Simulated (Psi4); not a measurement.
# TPSS/aug-cc-pVDZ run of TiO2 (titanium dioxide)

We compute a single-point energy of TiO2 (titanium dioxide). The job is set up through a Python script.

Program for the calculation: Psi4 1.11.

7 further runs of the same task are left out: 6 that didn't finish, 1 set aside as unsound or not needed.

## Step 1: The structure to begin with

The species is TiO2 (3 atoms), meant as a singlet with charge 0. SMILES: `[O]=[Ti]=[O]`. The coordinates come from a PBE0-D4/def2-TZVP relaxation.

Bond lengths: O1–Ti2 1.628 Å, Ti2–O3 1.628 Å. Angles: O1–Ti2–O3 111.8°.

## Step 2: The energy at TPSS/aug-cc-pVDZ

Contents of job.py:

```python
import psi4

psi4.set_memory('1600 MB')
psi4.set_num_threads(1)
psi4.set_output_file('output.dat', False)

molecule = psi4.geometry("""
0 1
O      1.74043776     1.75517762     0.84017224
Ti     0.25511303    -0.92974525     0.62663318
O     -1.99573976    -0.82543237    -1.46680542
units bohr
symmetry c1
no_reorient
no_com
""")

psi4.set_options({
    'basis': 'aug-cc-pVDZ',
    'puream': True,
    'e_convergence': 1e-09,
    'd_convergence': 1e-08,
    'scf_type': 'pk',
    'dft_radial_points': 99,
    'dft_spherical_points': 590,
})

result, w = psi4.energy("tpss", molecule=molecule, return_wfn=True)
psi4.oeprop(w, "DIPOLE", "LOWDIN_CHARGES", "MULLIKEN_CHARGES", title="TPSS")
print(f'total energy {result:.8f} hartree = {result * 27.211386:.5f} eV')
for k, v in sorted(psi4.core.scalar_variables().items()):
    print(f'{k:45s} {v:18.10f}')
```

Started as:

```
$ python job.py
```

output.dat:

```text
Psi4 1.11 release

   => Loading Basis Set <=

    Name: AUG-CC-PVDZ
    Role: ORBITAL
    Keyword: BASIS

         ---------------------------------------------------------
                                   SCF
                              RKS Reference
                        1 Threads,   1525 MiB Core
         ---------------------------------------------------------

  ==> Geometry <==

    Molecular point group: c1
    Full point group: C1

    Geometry (in Bohr), charge = 0, multiplicity = 1:

       Center              X                  Y                   Z               Mass
    ------------   -----------------  -----------------  -----------------  -----------------
         O            1.740437760000     1.755177620000     0.840172240000    15.994914619570
         TI           0.255113030000    -0.929745250000     0.626633180000    47.947941980000
         O           -1.995739760000    -0.825432370000    -1.466805420000    15.994914619570

  Running in c1 symmetry.

  Rotational constants: A =      0.81383  B =      0.29018  C =      0.21391 [cm^-1]
  Rotational constants: A =  24398.10494  B =   8699.23449  C =   6412.74615 [MHz]
  Nuclear repulsion =  127.009919192192925

  Charge       = 0
  Multiplicity = 1
  Electrons    = 38
  Nalpha       = 19
  Nbeta        = 19

  ==> Algorithm <==

  SCF Algorithm Type is PK.
  DIIS enabled.
  MOM disabled.
  Fractional occupation disabled.
  Guess Type is SAD.
  Energy threshold   = 1.00e-09
  Density threshold  = 1.00e-08
  Integral threshold = 1.00e-12

  ==> Primary Basis <==

  Basis Set: AUG-CC-PVDZ
    Blend: AUG-CC-PVDZ
    Number of shells: 37
    Number of basis functions: 105
    Number of Cartesian functions: 119
    Spherical Harmonics?: true
    Max angular momentum: 3

  ==> DFT Potential <==

   => LibXC <=

    Version 7.1.2

   => Composite Functional: TPSS <=

    TPSS Meta-GGA XC Functional

    Deriv               =              1
    GGA                 =           TRUE
    Meta                =           TRUE

    Exchange Hybrid     =          FALSE
    MP2 Hybrid          =          FALSE

   => Exchange Functionals <=

    1.0000   XC_MGGA_X_TPSS

   => Correlation Functionals <=

    1.0000   XC_MGGA_C_TPSS

   => LibXC Density Thresholds  <==

    XC_MGGA_C_TPSS:  1.00E-15
    XC_MGGA_X_TPSS:  1.00E-15

   => Molecular Quadrature <=

    Radial Scheme          =       TREUTLER
    Pruning Scheme         =           NONE
    Nuclear Scheme         =       TREUTLER

    Blocking Scheme        =         OCTREE
    BS radius alpha        =              1
    Pruning alpha          =              1
    Radial Points          =             99
    Spherical Points       =            590
    Total Points           =         172291
    Total Blocks           =           1371
    Max Points             =            256
    Max Functions          =            105
    Weights Tolerance      =       1.00E-15

  ==> Integral Setup <==

  Using in-core PK algorithm.
   Calculation information:
      Number of atoms:                   3
      Number of AO shells:              37
      Number of primitives:            228
      Number of atomic orbitals:       119
      Number of basis functions:       105

      Integral cutoff                 1.00e-12
      Number of threads:                 1

  Performing in-core PK
  Using 30974790 doubles for integral storage.
  We computed 247252 shell quartets total.
  Whereas there are 247456 unique shell quartets.

  ==> DiskJK: Disk-Based J/K Matrices <==

    J tasked:                  Yes
    K tasked:                   No
    wK tasked:                  No
    Memory [MiB]:              927
    Schwarz Cutoff:          1E-12

  Cached 16.7% of DFT collocation blocks in 0.206 [GiB].

  Minimum eigenvalue in the overlap matrix is 5.0724840930E-05.
  Reciprocal condition number of the overlap matrix is 9.4416710314E-06.
    Using symmetric orthogonalization.

  ==> Pre-Iterations <==

  SCF Guess: Superposition of Atomic Densities via on-the-fly atomic UHF (no occupation information).

   -------------------------
    Irrep   Nso     Nmo
   -------------------------
     A        105     105
   -------------------------
    Total     105     105
   -------------------------

  ==> Iterations <==

                        Total Energy        Delta E     RMS |[F,P]|

   @RKS iter SAD:  -999.22993328388930   -9.99230e+02   0.00000e+00
   @RKS iter   1:  -999.33472531000677   -1.04792e-01   1.32500e-02 ADIIS/DIIS
   @RKS iter   2:  -979.94921482733184    1.93855e+01   5.71506e-02 ADIIS/DIIS
   @RKS iter   3:  -997.85496773900866   -1.79058e+01   1.94449e-02 ADIIS/DIIS
   @RKS iter   4: -1000.04753934799851   -2.19257e+00   2.36939e-03 ADIIS/DIIS
   @RKS iter   5: -1000.07066451690457   -2.31252e-02   1.19183e-03 ADIIS/DIIS
   @RKS iter   6: -1000.07454369951540   -3.87918e-03   6.53203e-04 ADIIS/DIIS
   @RKS iter   7: -1000.07593756992833   -1.39387e-03   2.53293e-04 ADIIS/DIIS
   @RKS iter   8: -1000.07593058782777    6.98210e-06   2.53385e-04 ADIIS/DIIS
   @RKS iter   9: -1000.07620277011642   -2.72182e-04   5.96760e-05 DIIS
   @RKS iter  10: -1000.07621503789005   -1.22678e-05   2.37556e-05 DIIS
   @RKS iter  11: -1000.07621742167476   -2.38378e-06   1.67827e-06 DIIS
   @RKS iter  12: -1000.07621743408220   -1.24074e-08   1.37203e-07 DIIS
   @RKS iter  13: -1000.07621743416905   -8.68567e-11   1.68307e-08 DIIS
   @RKS iter  14: -1000.07621743416951   -4.54747e-13   2.96785e-09 DIIS
  Energy and wave function converged.

  ==> Post-Iterations <==

   Electrons on quadrature grid:
      Ntotal   =   38.0000001663 ; deviation = 1.663e-07

    Orbital Energies [Eh]
    ---------------------

    Doubly Occupied:

       1A   -178.136969     2A    -19.550270     3A    -18.861455
       4A    -18.861438     5A    -16.281306     6A    -16.281073
       7A    -16.276281     8A     -2.251735     9A     -1.404142
      10A     -1.402878    11A     -1.395625    12A     -0.791620
      13A     -0.776588    14A     -0.295118    15A     -0.284205
      16A     -0.279125    17A     -0.263582    18A     -0.250553
      19A     -0.214599

    Virtual:

      20A     -0.121446    21A     -0.100968    22A     -0.095175
      23A     -0.033900    24A     -0.012820    25A     -0.001606
      26A      0.000126    27A      0.014238    28A      0.016736
      29A      0.033001    30A      0.039045    31A      0.039223
      32A      0.041817    33A      0.043255    34A      0.047510
      35A      0.048070    36A      0.068744    37A      0.070722
      38A      0.112001    39A      0.132613    40A      0.134715
      41A      0.141895    42A      0.149298    43A      0.150826
      44A      0.168616    45A      0.208792    46A      0.220062
      47A      0.220079    48A      0.225542    49A      0.235395
      50A      0.237209    51A      0.240785    52A      0.248780
      53A      0.256963    54A      0.313189    55A      0.344047
      56A      0.359725    57A      0.361284    58A      0.380901
      59A      0.402742    60A      0.489656    61A      0.515789
      62A      0.647116    63A      0.651447    64A      0.692229
      65A      0.717093    66A      0.806837    67A      0.886107
      68A      0.889754    69A      0.910837    70A      0.946827
      71A      0.947496    72A      0.979225    73A      1.007150
      74A      1.007320    75A      1.052039    76A      1.078751
      77A      1.148764    78A      1.191123    79A      1.212454
      80A      1.226382    81A      1.237896    82A      1.238325
      83A      1.378494    84A      1.456902    85A      1.504069
      86A      1.655181    87A      1.740591    88A      1.769149
      89A      1.819298    90A      1.904660    91A      2.009488
      92A      2.161808    93A      2.170144    94A      2.452964
      95A      2.590016    96A      3.254633    97A      3.290596
      98A      3.295027    99A      3.307544   100A      3.334606
     101A      3.340060   102A      3.347721   103A      3.399150
     104A      3.642002   105A      3.721602

    Final Occupation by Irrep:
              A
    DOCC [    19 ]
    NA   [    19 ]
    NB   [    19 ]

  @RKS Final Energy: -1000.07621743416951

   => Energetics <=

    Nuclear Repulsion Energy =            127.0099191921929247
    One-Electron Energy =               -1626.0377741281859016
    Two-Electron Energy =                 558.3384982514705825
    DFT Exchange-Correlation Energy =     -59.3868607496471057
    Empirical Dispersion Energy =           0.0000000000000000
    VV10 Nonlocal Energy =                  0.0000000000000000
    Total Energy =                      -1000.0762174341695072

Computation Completed

Properties will be evaluated at   0.000000,   0.000000,   0.000000 [a0]

Properties computed using the SCF density matrix

 Multipole Moments:

 ------------------------------------------------------------------------------------
     Multipole            Electronic (a.u.)      Nuclear  (a.u.)        Total (a.u.)
 ------------------------------------------------------------------------------------

 L = 1.  Multiply by 2.5417464519 to convert [e a0] to [Debye]
 Dipole X            :         -3.0090912            3.5700707            0.5609795
 Dipole Y            :         10.9720902          -13.0164335           -2.0443433
 Dipole Z            :         -7.3951077            8.7728645            1.3777568
 Magnitude           :                                                    2.5282902

 ------------------------------------------------------------------------------------

	total time  =        125 seconds =       2.08 minutes

Properties will be evaluated at   0.000000,   0.000000,   0.000000 [a0]

Properties computed using the TPSS density matrix

 Multipole Moments:

 ------------------------------------------------------------------------------------
     Multipole            Electronic (a.u.)      Nuclear  (a.u.)        Total (a.u.)
 ------------------------------------------------------------------------------------

 L = 1.  Multiply by 2.5417464519 to convert [e a0] to [Debye]
 Dipole X            :         -3.0090912            3.5700707            0.5609795
 Dipole Y            :         10.9720902          -13.0164335           -2.0443433
 Dipole Z            :         -7.3951077            8.7728645            1.3777568
 Magnitude           :                                                    2.5282902

 ------------------------------------------------------------------------------------
  Mulliken Charges: (a.u.)
   Center  Symbol    Alpha    Beta     Spin     Total
       1     O     4.28769  4.28769  0.00000 -0.57537
       2    TI    10.42467 10.42467  0.00000  1.15067
       3     O     4.28765  4.28765  0.00000 -0.57529

   Total alpha = 19.00000, Total beta = 19.00000, Total charge =  0.00000

  Lowdin Charges: (a.u.)
   Center  Symbol    Alpha    Beta     Spin     Total
       1     O     4.18927  4.18927  0.00000 -0.37855
       2    TI    10.62146 10.62146  0.00000  0.75709
       3     O     4.18927  4.18927  0.00000 -0.37854

  Total alpha = 19.00000, Total beta = 19.00000, Total charge =  0.00000
```

Standard output:

```text
total energy -1000.07621743 hartree = -27213.45998 eV
CURRENT ENERGY                                  -1000.0762174342
CURRENT REFERENCE ENERGY                        -1000.0762174342
DD SOLVATION ENERGY                                 0.0000000000
DFT FUNCTIONAL TOTAL ENERGY                     -1000.0762174342
DFT TOTAL ENERGY                                -1000.0762174342
DFT VV10 ENERGY                                     0.0000000000
DFT XC ENERGY                                     -59.3868607496
GRID ELECTRONS ALPHA                               19.0000000832
GRID ELECTRONS BETA                                19.0000000832
GRID ELECTRONS TOTAL                               38.0000001663
NUCLEAR REPULSION ENERGY                          127.0099191922
ONE-ELECTRON ENERGY                             -1626.0377741282
PCM POLARIZATION ENERGY                             0.0000000000
PE ENERGY                                           0.0000000000
SCF ITERATION ENERGY                            -1000.0762174342
SCF ITERATIONS                                     14.0000000000
SCF TOTAL ENERGY                                -1000.0762174342
TWO-ELECTRON ENERGY                               558.3384982515
XC GRID RADIAL POINTS                              99.0000000000
XC GRID SPHERICAL POINTS                          590.0000000000
XC GRID TOTAL POINTS                           172291.0000000000
```

Run time: 2.1 min. Hardware: 1 thread of Intel Xeon 6975P-C (Granite Rapids), shared host; peak memory 1.7 GiB.

## Step 3: Results

Level: TPSS/aug-cc-pVDZ.

| quantity | value |
| --- | --- |
| total energy | -1000.07622 Eh |
| dipole moment | 6.43 D |
| HOMO energy | -5.84 eV |
| LUMO energy | -3.30 eV |
| HOMO–LUMO gap | 2.53 eV |

**Reading.** Mulliken charges run from -0.58 on O1 to +1.15 on Ti2; in a basis this large or diffuse they mean little.
